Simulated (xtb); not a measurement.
# C4H10BN (SMILES BNC1CCC1) at GFN2-xTB

Aim: a structure relaxation of C4H10BN. 

The results are computed with xtb 6.7.1.

5 further runs of the same task are left out: 5 set aside as unsound or not needed.

## (1) The system as given

C4H10BN: 16 atoms, total charge 0, spin state singlet. SMILES: `BNC1CCC1`. All atoms were displaced at random from a relaxed shape. The run starts from this shape.

Bond lengths: B1–N2 1.377 Å, N2–C3 1.460 Å, C3–C4 1.505 Å, C4–C5 1.491 Å, C3–C6 1.468 Å, C5–C6 1.427 Å, B1–H7 1.189 Å, B1–H8 1.225 Å, N2–H9 0.933 Å, C3–H10 1.123 Å, C4–H11 1.109 Å, C4–H12 1.048 Å, C5–H13 1.147 Å, C5–H14 1.263 Å, C6–H15 1.174 Å, C6–H16 1.162 Å. Some angles: B1–N2–C3 126.5°, N2–C3–C4 117.9°, N2–C3–C6 116.5°, C4–C3–C6 91.1°, C3–C4–C5 85.1°, C4–C5–C6 93.4°, C3–C6–C5 88.8°, B1–N2–H9 121.4°, C3–N2–H9 111.4°, N2–B1–H7 126.5°.

## (2) A structure relaxation at GFN2-xTB

coord

```
$coord
      2.324268646983     -4.284500453319      0.866231558267  b
      0.380836505896     -2.580666687573      0.568297337459  n
      0.622211223794      0.081201531575     -0.115292190863  c
     -0.913871553869      1.038706861662     -2.310039009265  c
     -1.679305120649      3.107484536596     -0.556826699882  c
     -0.575100351507      1.910040680465      1.591678520250  c
      4.522152410752     -3.845517074568      0.703790700594  h
      1.741212548491     -6.473691476914      1.339702438792  h
     -1.303060649236     -3.102590145933      0.540140418202  h
      2.706333474860      0.420860905215     -0.321272338448  h
     -2.471667284704     -0.225803374632     -2.916527711702  h
      0.204789620126      1.415669429002     -3.900149056831  h
     -3.760328220870      3.711233136153     -0.506937930192  h
     -0.621039593597      5.165793128799     -1.137029311926  h
      0.627389073376      3.229579741508      2.907664896178  h
     -2.165512755254      0.968635816961      2.777406074407  h
$end
```

Started as:

```bash
$ xtb -o vtight --gfn 2 -- coord | tee xtb.out
```

What it wrote:

```text
* xtb version 6.7.1
[...]
          :  # basis functions                  34          :
[...]
          :  # electrons                        34          :
[...]
          :  Hamiltonian                  GFN2-xTB          :
[...]
          :  net charge                          0          :
          :  unpaired electrons                  0          :
[...]
   *** convergence criteria satisfied after 11 iterations ***
[...]
   *** GEOMETRY OPTIMIZATION CONVERGED AFTER 15 ITERATIONS ***
[...]
   *** convergence criteria satisfied after 3 iterations ***
[...]
         ::                     SUMMARY                     ::
         :::::::::::::::::::::::::::::::::::::::::::::::::::::
         :: total energy             -17.839259618676 Eh    ::
         :: gradient norm              0.000042340943 Eh/a0 ::
         :: HOMO-LUMO gap              5.782662401186 eV    ::
         ::.................................................::
         :: SCC energy               -18.087203731355 Eh    ::
         :: -> isotropic ES            0.028721526825 Eh    ::
         :: -> anisotropic ES          0.008016240504 Eh    ::
         :: -> anisotropic XC          0.010183309843 Eh    ::
         :: -> dispersion             -0.009080306242 Eh    ::
         :: repulsion energy           0.247944112679 Eh    ::
         :: add. restraining           0.000000000000 Eh    ::
         :: total charge              -0.000000000000 e     ::
         :::::::::::::::::::::::::::::::::::::::::::::::::::::
[...]
        17        2.0000           -0.3880566             -10.5596 (HOMO)
        18                         -0.1755477              -4.7769 (LUMO)
[...]
     #   Z          covCN         q      C6AA      α(0)
     1   5 b        2.721     0.222    18.070     7.124
     2   7 n        2.610    -0.225    25.922     7.561
     3   6 c        3.965     0.039    19.842     6.329
     4   6 c        3.983    -0.069    21.743     6.625
     5   6 c        3.980    -0.059    21.558     6.597
     6   6 c        3.983    -0.069    21.743     6.625
     7   1 h        0.938    -0.119     6.267     3.914
     8   1 h        0.938    -0.121     6.355     3.941
     9   1 h        0.860     0.152     1.384     1.843
    10   1 h        0.924     0.045     2.385     2.415
    11   1 h        0.925     0.036     2.506     2.476
    12   1 h        0.925     0.032     2.559     2.502
    13   1 h        0.925     0.032     2.564     2.504
    14   1 h        0.925     0.036     2.506     2.476
[...]
molecular dipole:
                 x           y           z       tot (Debye)
 q only:       -0.459       0.463      -0.080
   full:       -0.642       0.536      -0.087       2.137
molecular quadrupole (traceless):
[...]
          | TOTAL ENERGY              -17.839259618676 Eh   |
          | GRADIENT NORM               0.000042340943 Eh/α |
          | HOMO-LUMO GAP               5.782662401186 eV   |
           -------------------------------------------------
[...]
```

Standard error:

```text
normal termination of xtb
```

It took 0.43 s on 1 thread of AMD EPYC (Zen 3), shared host.

Step by step:

| step | energy from the first frame kept (eV) |
| --- | --- |
| 0 | 0.0000 |
| 1 | -1.0172 |
| 2 | -1.1861 |
| 3 | -1.2074 |
| 4 | -1.2104 |
| 5 | -1.2111 |
| 6 | -1.2113 |
| 7 | -1.2113 |
| 8 | -1.2114 |
| 9 | -1.2114 |
| 10 | -1.2115 |
| 11 | -1.2116 |
| 12 | -1.2116 |
| 13 | -1.2116 |
| 14 | -1.2116 |

After the run. Bond lengths: B1–N2 1.378 Å, N2–C3 1.434 Å, C3–C4 1.546 Å, C4–C5 1.536 Å, C3–C6 1.546 Å, C5–C6 1.536 Å, B1–H7 1.172 Å, B1–H8 1.172 Å, N2–H9 1.011 Å, C3–H10 1.090 Å, C4–H11 1.089 Å, C4–H12 1.087 Å, C5–H13 1.088 Å, C5–H14 1.088 Å, C6–H15 1.087 Å, C6–H16 1.089 Å. Some angles: B1–N2–C3 128.0°, N2–C3–C4 117.0°, N2–C3–C6 117.0°, C4–C3–C6 89.0°, C3–C4–C5 89.5°, C4–C5–C6 89.7°, C3–C6–C5 89.5°, B1–N2–H9 120.5°, C3–N2–H9 111.5°, N2–B1–H7 119.2°.

## (3) Results

At GFN2-xTB:

```
                      quantity          value
       total energy at the end   -17.83926 Eh
                 dipole moment         2.14 D
                   HOMO energy      -10.56 eV
                   LUMO energy       -4.78 eV
                 HOMO–LUMO gap        5.78 eV
             dispersion energy  -23.84 kJ/mol
mean polarisability (D4 model)     67.9 bohr³
```

At the final geometry: Bond lengths: B1–N2 1.378 Å, N2–C3 1.434 Å, C3–C4 1.546 Å, C4–C5 1.536 Å, C3–C6 1.546 Å, C5–C6 1.536 Å, B1–H7 1.172 Å, B1–H8 1.172 Å, N2–H9 1.011 Å, C3–H10 1.090 Å, C4–H11 1.089 Å, C4–H12 1.087 Å, C5–H13 1.088 Å, C5–H14 1.088 Å, C6–H15 1.087 Å, C6–H16 1.089 Å. Some angles: B1–N2–C3 128.0°, N2–C3–C4 117.0°, N2–C3–C6 117.0°, C4–C3–C6 89.0°, C3–C4–C5 89.5°, C4–C5–C6 89.7°, C3–C6–C5 89.5°, B1–N2–H9 120.5°, C3–N2–H9 111.5°, N2–B1–H7 119.2°. The optimisation took 15 steps and changed the energy by -1.212 eV.
